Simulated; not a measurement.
**InCl2F (SMILES [F][In]([Cl])[Cl]) at HF/def2-SVP (core potential)**

Aim: the electronic atomisation energy of InCl2F at HF/def2-SVP (core potential), from 4 runs. 

Program for the calculation: unnamed code.

38 further runs of the same task are left out: 7 that didn't finish, 31 set aside as unsound or not needed. Runs told in other sessions of the task aren't counted.

### Step 1. The structure to begin with

The species is InCl2F (4 atoms), meant as a singlet with charge 0. SMILES: `[F][In]([Cl])[Cl]`. The coordinates come from a PBE0-D4/def2-TZVP relaxation.

Bond lengths: F1–In2 1.926 Å, In2–Cl3 2.285 Å, In2–Cl4 2.285 Å. Angles: F1–In2–Cl3 117.6°, F1–In2–Cl4 117.6°, Cl3–In2–Cl4 124.8°.

### Step 2. A single-point energy at HF/def2-SVP (core potential)

in.yaml

```yaml
crystal:
  periodic: [false, false, false]
  atoms:
    - symbol: F
      position_ang: [0.230900, 0.992100, 1.678900]
    - symbol: In
      position_ang: [0.019100, 0.009200, 0.035600]
    - symbol: Cl
      position_ang: [1.200200, -1.933300, -0.195800]
    - symbol: Cl
      position_ang: [-1.394700, 0.871700, -1.539000]
basis:
  gaussian: {orbitals: def2-SVP}
magnetization: {spin_polarized: false}
accuracy: high
hamiltonian: {xc: hf}
output: {orbitals: {seedname: orbitals}}
```

Command:

```
$ dft run in.yaml --threads 1 --pin off --max-ram 3480MiB --events-out events.jsonl --progress --plain --runs-dir runs
```

The log of the run:

```text
Warning: RAYON_NUM_THREADS=1 ignored (pool sized by the plan → 1); use --threads N
Functional definition: HF
  name "HF"
  exchange = exact_x
  correlation = 0
1561 factors; integrals over basis functions are off by at most 3.4e-9 eV
mean field evaluation 1: about -32852.6497 eV, gradient 3.4e1 eV
mean field evaluation 2: about -32852.7314 eV, gradient 3.4e1 eV
mean field evaluation 4: about -32855.1419 eV, gradient 1.8e0 eV
mean field evaluation 8: about -32855.1655 eV, gradient 1.3e-1 eV
mean field evaluation 16: about -32855.1657 eV, gradient 1.3e-8 eV
mean field -32855.16567310 eV, -1207.4050684553 hartree, gradient 1.3e-8 eV, S^2 0.000000; 0 other end points of the search recorded, 0 dependent functions left out
reference -32855.16567310 eV, -1207.4050684553 hartree; 32, 32 occupied and 44, 44 virtual orbitals, 1561 factors
Total energy: -32855.16567310 eV, -1207.4050684553 hartree
```

Wall time 2.5 s (1 thread of Arm Neoverse V2, shared host); peak memory 0.2 GiB.

### Step 3. The Cl atom at the same level

input.yaml

```yaml
basis:
  gaussian:
    orbitals: def2-SVP
crystal:
  periodic: [false, false, false]
  atoms:
    - {symbol: Cl, position_ang: [0.000000, 0.000000, 0.000000]}
magnetization:
  spin_polarized: true
  initial_magnetization: 1
hamiltonian:
  xc: hf
accuracy: high
```

Run the same way, it converges to -459.31930 Eh (log not shown).

### Step 4. The F atom at the same level

run.yaml

```yaml
crystal:
  periodic: [false, false, false]
  atoms:
    - symbol: F
      position_ang: [0.000000, 0.000000, 0.000000]
basis:
  gaussian:
    orbitals: def2-SVP
accuracy: high
hamiltonian:
  xc: hf
magnetization:
  spin_polarized: true
  initial_magnetization: 1
```

Run the same way, it converges to -99.28405 Eh (log not shown).

### Step 5. The In atom

input.yaml

```yaml
crystal:
  periodic: [false, false, false]
  atoms:
    - {symbol: In, position_ang: [0.000000, 0.000000, 0.000000]}
basis:
  gaussian:
    orbitals: def2-SVP
magnetization:
  spin_polarized: true
  initial_magnetization: 1
hamiltonian:
  xc: hf
accuracy: high
```

Run the same way, it converges to -189.20634 Eh (log not shown).

### Step 6. What came out

At HF/def2-SVP (core potential):

| quantity | value |
| --- | --- |
| molecule: total energy | -1207.40507 Eh |
| molecule: HOMO energy | -12.85 eV |
| molecule: LUMO energy | 0.64 eV |
| molecule: HOMO–LUMO gap | 13.49 eV |
| Cl atom: total energy | -459.31930 Eh |
| Cl atom: ⟨S²⟩ | 0.755 |
| F atom: total energy | -99.28405 Eh |
| F atom: ⟨S²⟩ | 0.752 |
| In atom: total energy | -189.20634 Eh |
| In atom: ⟨S²⟩ | 0.759 |
| electronic atomisation energy | 7.512 eV |

In words: Taking the molecule apart into free atoms costs 7.51 eV (173 kcal/mol), before zero-point energy and without spin-orbit coupling. Hartree–Fock lacks the correlation of the bonding pairs, which as a rule makes this value much too low; in minimal bases other errors can mask that.
